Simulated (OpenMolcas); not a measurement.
# A workflow on CH7GaSi (SMILES [CH3][GaH][SiH3]), part 2 of 3

OpenMolcas 26.06. The steps go on from the part before.

## (5) An energy scan at SC-NEVPT2(2,2)/ANO-R1 (sfX2C, RICD fitting, pt2 variant SC-NEVPT2) (run 4)

Contents of step4.input:

```
* CH7GaSi NEVPT2
>>> COPY $CurrDir/step2.RasOrb $Project.RasOrb
>>> ForEach K in (1, 2, 3, 4, 5, 6, 7, 8, 9)

&GATEWAY
 COORD=$CurrDir/point$K.xyz
 BASIS=ANO-R1
 GROUP=NoSym
 RICD

&SEWARD

&RASSCF
 FILEORB=$Project.RasOrb
 SPIN=1
 NACTEL=2 0 0
 INACTIVE=28
 RAS2=2
 ORBLISTING=Nothing
 ORBAPPEAR=Compact

&CASPT2
 SC-NEVPT2
 FROZEN=15
>>> EndDo
```

Command:

```sh
$ export MOLCAS_MEM=1860
$ pymolcas step4.input > step4.log
```

Standard output:

```text
--- Start Module: gateway ---

                                              &GATEWAY

                       available to each process: 1.9 GB of memory, 1 thread

++    Symmetry information:
      ---------------------

                    Character Table for C1

                             E
                    a        1  x, y, xy, Rz, z, xz, Ry, yz, Rx, I
--

++    Basis set information:
      ----------------------

      Basis set label: C.ANO-R...3S2P1D.

      Electronic valence basis set:
      ------------------
      Associated Effective Charge   6.000000 au
      Associated Actual Charge      6.000000 au
      Nuclear Model: Finite nucleus - Gaussian distribution
        Gaussian exponent, Xi/bohr**(-2):  6.80775E+08

      Shell  nPrim  nBasis  Cartesian Spherical Contaminant
         s      12       3        X
         p       7       2        X
         d       3       1                 X

      Basis set label: GA.ANO-R...5S4P3D1F.

      Electronic valence basis set:
      ------------------
      Associated Effective Charge  31.000000 au
      Associated Actual Charge     31.000000 au
      Nuclear Model: Finite nucleus - Gaussian distribution
        Gaussian exponent, Xi/bohr**(-2):  2.62670E+08

      Shell  nPrim  nBasis  Cartesian Spherical Contaminant
         s      20       5        X
         p      15       4        X
         d       9       3                 X
         f       6       1                 X

      Basis set label: SI.ANO-R...4S3P1D.

      Electronic valence basis set:
      ------------------
      Associated Effective Charge  14.000000 au
      Associated Actual Charge     14.000000 au
      Nuclear Model: Finite nucleus - Gaussian distribution
        Gaussian exponent, Xi/bohr**(-2):  4.34677E+08

      Shell  nPrim  nBasis  Cartesian Spherical Contaminant
         s      16       4        X
         p      11       3        X
         d       7       1                 X

      Basis set label: H.ANO-R...2S1P.

      Electronic valence basis set:
      ------------------
      Associated Effective Charge   1.000000 au
      Associated Actual Charge      1.000000 au
      Nuclear Model: Finite nucleus - Gaussian distribution
        Gaussian exponent, Xi/bohr**(-2):  2.12482E+09

      Shell  nPrim  nBasis  Cartesian Spherical Contaminant
         s       7       2        X
         p       4       1        X
--

++    Molecular structure info:
      -------------------------

                    ************************************************
                    **** Cartesian Coordinates / bohr, angstrom ****
                    ************************************************

     Center  Label                x              y              z                     x              y              z
        1      C1              -2.171103       2.484846      -1.404605             -1.148898       1.314924      -0.743285
        2      GA2              1.012708       1.096275      -0.058175              0.535902       0.580124      -0.030785
        3      SI3              1.438274      -3.372171       0.806186              0.761102      -1.784476       0.426615
[... 6 lines of this table left out ...]
       10      H10             -0.486223      -4.184375       2.700825             -0.257298      -2.214276       1.429215

                    ***************************************
                    *    InterNuclear Distances / bohr    *
                    ***************************************

               1 C1            2 GA2           3 SI3           4 H4            5 H5            6 H6
    1 C1       0.000000
    2 GA2      3.725272        0.000000
    3 SI3      7.226330        4.571131        0.000000
    4 H4       2.059826        4.914177        7.175780        0.000000
[... 5 lines of this table left out ...]
   10 H10      8.010736        6.143627        2.820111        7.464616        9.633883        9.069873

               7 H7            8 H8            9 H9           10 H10
    7 H7       0.000000
    8 H8       8.205577        0.000000
    9 H9       7.260346        4.322119        0.000000
   10 H10      8.405496        4.303800        4.546774        0.000000

                    *******************************************
                    *    InterNuclear Distances / angstrom    *
                    *******************************************

               1 C1            2 GA2           3 SI3           4 H4            5 H5            6 H6
    1 C1       0.000000
    2 GA2      1.971329        0.000000
    3 SI3      3.824009        2.418938        0.000000
    4 H4       1.090013        2.600470        3.797259        0.000000
[... 5 lines of this table left out ...]
   10 H10      4.239099        3.251067        1.492338        3.950104        5.098031        4.799570

               7 H7            8 H8            9 H9           10 H10
    7 H7       0.000000
    8 H8       4.342204        0.000000
    9 H9       3.842010        2.287167        0.000000
   10 H10      4.447997        2.277473        2.406049        0.000000

[... 139 lines left out ...]
                                         RASSCF iterations: Energy and convergence statistics
[... 23 lines left out ...]
      conf/sym  11     Coeff  Weight
[... 24 lines left out ...]
      Final state energy(ies):
[... 101 lines left out ...]
      Spin density orbitals for root   1 are written to the SPDORB.1 file
[... 93 lines left out ...]
      Reference energy:       -2273.7478421874
[... 16 lines left out ...]
      Total energy:           -2274.4573035013
[... 301 lines left out ...]
      Convergence after 11 iterations
[... 16 lines left out ...]
      Natural orbitals and occupation numbers for root  1
[... 23 lines left out ...]
::    RASSCF root number  1 Total energy:  -2273.75817977
[... 109 lines left out ...]
 ###    WARNING: User changed nr of frozen orbitals.                         ###
[... 84 lines left out ...]
      Total energy:           -2274.4670688429
[... 15 lines left out ...]
      Reference weight:           0.85163
[... 305 lines left out ...]
      Note: transformation to natural orbitals
[... 12 lines left out ...]
      *                                                    Final results                                                     *
[... 20 lines left out ...]
      Von Neumann Entropy (Root   1) =  0.10504
[... 154 lines left out ...]
      Imaginary shift                            0.00
[... 40 lines left out ...]
      Reference weight:           0.85122
[... 27 lines left out ...]
::    SC-NEVPT2 Root  1     Total energy:  -2274.46191567
[... 294 lines left out ...]
      printout of CI-coefficients larger than  0.05 for root  1
[... 12 lines left out ...]
++    Final optimization conditions:
[... 46 lines left out ...]
      Dipole Moment (debye):
[... 143 lines left out ...]
 Compute H0 matrices for state    1
[... 29 lines left out ...]
  FINAL SC-NEVPT2 RESULT:
[... 224 lines left out ...]
      Nuclear repulsion energy =  236.18644016
[... 91 lines left out ...]
      energy=   -2273.703534
[... 15 lines left out ...]
      RASSCF energy for state  1                  -2273.70353398
[... 109 lines left out ...]
      Natural orbitals for root   1 are written to the RASORB.1 file
[... 92 lines left out ...]
  FINAL PC-NEVPT2 RESULT:
[... 15 lines left out ...]
      Reference energy:       -2273.7035339798
[... 291 lines left out ...]
                                         RASSCF iterations: Energy and convergence statistics
[... 23 lines left out ...]
      conf/sym  11     Coeff  Weight
[... 24 lines left out ...]
      Final state energy(ies):
[... 100 lines left out ...]
      Spin density orbitals for root   1 are written to the SPDORB.1 file
[... 93 lines left out ...]
      Reference energy:       -2273.6702625087
[... 16 lines left out ...]
      Total energy:           -2274.3751112956
[... 299 lines left out ...]
      Convergence after 13 iterations
[... 16 lines left out ...]
      Natural orbitals and occupation numbers for root  1
[... 23 lines left out ...]
::    RASSCF root number  1 Total energy:  -2273.64481953
[... 110 lines left out ...]
 ###    WARNING: User changed nr of frozen orbitals.                         ###
[... 84 lines left out ...]
      Total energy:           -2274.3491652124
[... 15 lines left out ...]
      Reference weight:           0.84913
[... 305 lines left out ...]
      Note: transformation to natural orbitals
[... 12 lines left out ...]
      *                                                    Final results                                                     *
[... 20 lines left out ...]
      Von Neumann Entropy (Root   1) =  0.90911
[... 154 lines left out ...]
      Imaginary shift                            0.00
[... 40 lines left out ...]
      Reference weight:           0.84859
[... 27 lines left out ...]
::    SC-NEVPT2 Root  1     Total energy:  -2274.33479681
[... 294 lines left out ...]
      printout of CI-coefficients larger than  0.05 for root  1
[... 12 lines left out ...]
++    Final optimization conditions:
[... 46 lines left out ...]
      Dipole Moment (debye):
[... 26 lines left out ...]
      Total       -0.9661   0.4591   0.0706   0.2378   0.2405   0.2395  -0.1485  -0.0068  -0.0624  -0.0637
--

      Natural Bond Order analysis for root number:  1

++    Natural Bond Order analysis
      ---------------------------
      Based on LoProp computed density
      -------------------------------------------------------------------------------------
      Atom A       Atom B       Bond Order
        SI3          H9             0.775
      -------------------------------------------------------------------------------------
      NBO located      1.550 electrons involved in    1 bonds.
      NBO located      0.998 non-bonded electrons on atom C1
      NBO located      0.928 non-bonded electrons on atom C1
      NBO located      1.011 non-bonded electrons on atom GA2
      NBO located      1.005 non-bonded electrons on atom GA2
      NBO located      0.996 non-bonded electrons on atom GA2
      NBO located      1.002 non-bonded electrons on atom GA2
      NBO located      0.998 non-bonded electrons on atom GA2
      NBO located      0.998 non-bonded electrons on atom GA2
      NBO located      1.001 non-bonded electrons on atom GA2
      NBO located      1.000 non-bonded electrons on atom GA2
      NBO located      1.000 non-bonded electrons on atom GA2
      NBO located      1.000 non-bonded electrons on atom GA2
      NBO located      1.000 non-bonded electrons on atom GA2
      NBO located      1.000 non-bonded electrons on atom GA2
      NBO located      1.000 non-bonded electrons on atom GA2
      NBO located      1.000 non-bonded electrons on atom GA2
      NBO located      0.988 non-bonded electrons on atom SI3
      NBO located      0.999 non-bonded electrons on atom SI3
      NBO located      1.000 non-bonded electrons on atom SI3
      NBO located      1.000 non-bonded electrons on atom SI3
      NBO located      1.000 non-bonded electrons on atom SI3
      The remaining    9.330 electrons are to be considered as diffuse
--

--

      Average orbitals are written to the RASORB file
      Natural orbitals for root   1 are written to the RASORB.1 file
      Spin density orbitals for root   1 are written to the SPDORB.1 file

--- Stop Module: rasscf /rc=_RC_ALL_IS_WELL_ ---
--- Module rasscf spent 7 seconds ---

--- Start Module: caspt2 ---

                                              &CASPT2

                       available to each process: 1.9 GB of memory, 1 thread

 ###############################################################################
 ###    WARNING: User changed nr of frozen orbitals.                         ###
 ###############################################################################

++    Wave function specifications:
      -----------------------------

      Number of closed shell electrons          26
      Number of electrons in active shells       2
      Max number of holes in RAS1 space          0
      Max number of electrons in RAS3 space      0
      Number of inactive orbitals               13
      Number of active orbitals                  2
      Number of secondary orbitals              76
      Spin quantum number                      0.0
      State symmetry                             1
      Number of CSFs                             3
      Number of CASSCF root(s) available         1
      NEVPT2 state passed to geometry opt.       1
      A file JOBMIX will be created
      This is a CASSCF or RASSCF reference function
--

++    Orbital specifications:
      -----------------------

      Symmetry species                           1
                                                 a
      Frozen orbitals                           15
      Inactive orbitals                         13
      Active orbitals                            2
      Secondary orbitals                        76
      Deleted orbitals                           0
      Number of basis functions                106
--

++    NEVPT2 specifications:
      ----------------------

      Type of calculation                        SS-NEVPT2
      Internal contraction for energies          partially and strongly contracted
                                                 (PC-NEVPT2 and SC-NEVPT2)
      Denominator threshold for SC-NEVPT2        1.00E-09
      Fock operator                              state-specific
      0th-order Hamiltonian                      DYALL
      IPEA shift                                 0.00
      Real shift                                 0.00
      Imaginary shift                            0.00
      The input orbitals will be transformed to quasi-canonical
--

--------------------------------------------------------------------------------
 Estimated memory requirements:
  POLY3 :                   250070
  RHS:                      815656
  SIGMA :                   782532
  PRPCTL:                        0
 Available workspace:    232483246

++ NEVPT2 computation for group   1

********************************************************************************
 Multi-State initialization phase begins for group   1
--------------------------------------------------------------------------------
********************************************************************************
 Compute H0 matrices for state    1
--------------------------------------------------------------------------------
--------------------------------------------------------------------------------
 H0 matrices have been computed.

********************************************************************************
  NEVPT2 EQUATION SOLUTION
--------------------------------------------------------------------------------

  Total nr of NEVPT2 parameters:
   Before reduction:      685025
   After  reduction:      671577

 Variance of |WF0>:       5.1808934608
-----------------------------------------------------------------------------------------------------------------------------

  FINAL PC-NEVPT2 RESULT:

      Reference energy:       -2273.6261568639
      E2 (Non-variational):      -0.7039892619
      E2 (Variational):          -0.7039892619
      Total energy:           -2274.3301461259
      Residual norm:              0.0000000000
      Reference weight:           0.84851

      Contributions to the PC-NEVPT2 correlation energy
      Active & Virtual Only:         -0.0000510323
      One Inactive Excited:          -0.0238563367
      Two Inactive Excited:          -0.6800818930

  FINAL SC-NEVPT2 RESULT:

      Reference energy:       -2273.6261568639
      E2 (Non-variational):      -0.7039800700
      E2 (Variational):          -0.7039800700
      Total energy:           -2274.3301369339
      Residual norm:              0.0000000000
      Reference weight:           0.84853

      Contributions to the SC-NEVPT2 correlation energy
      Active & Virtual only:         -0.0000510835
      One Inactive Excited:          -0.0238472260
      Two Inactive Excited:          -0.6800817605

   (Skip denominator check etc. with SC-NEVPT2 wavefunction)

   (Skipping property calculation,
    use PROP keyword to activate)
--

  Total SC-NEVPT2 energies:
::    SC-NEVPT2 Root  1     Total energy:  -2274.33013693

  A NEW JOBIPH FILE NAMED 'JOBMIX' IS PREPARED.
********************************************************************************
--- Stop Module: caspt2 /rc=_RC_ALL_IS_WELL_ ---
--- Module caspt2 spent 1 second ---

>>> END FOREACH

.##################.
.# Happy landing! #.
.##################.

    Timing: Wall=205.68 User=193.87 System=11.59
```

It took 3.4 min on 1 thread of Intel Xeon Platinum 8259CL at 2.50GHz (Skylake/Cascade Lake), shared host; peak memory 0.16 GiB.

The scan, from its lowest point:

| H8–Si3 (Å) | energy (kJ/mol) |
| --- | --- |
| 1.343 | 25.6 |
| 1.492 | 0.0 |
| 1.642 | 13.5 |
| 1.866 | 66.3 |
| 2.164 | 151.1 |
| 2.537 | 241.4 |
| 2.985 | 309.6 |
| 3.582 | 347.2 |
| 4.477 | 359.4 |

(Part 2 of 3 ends here.)
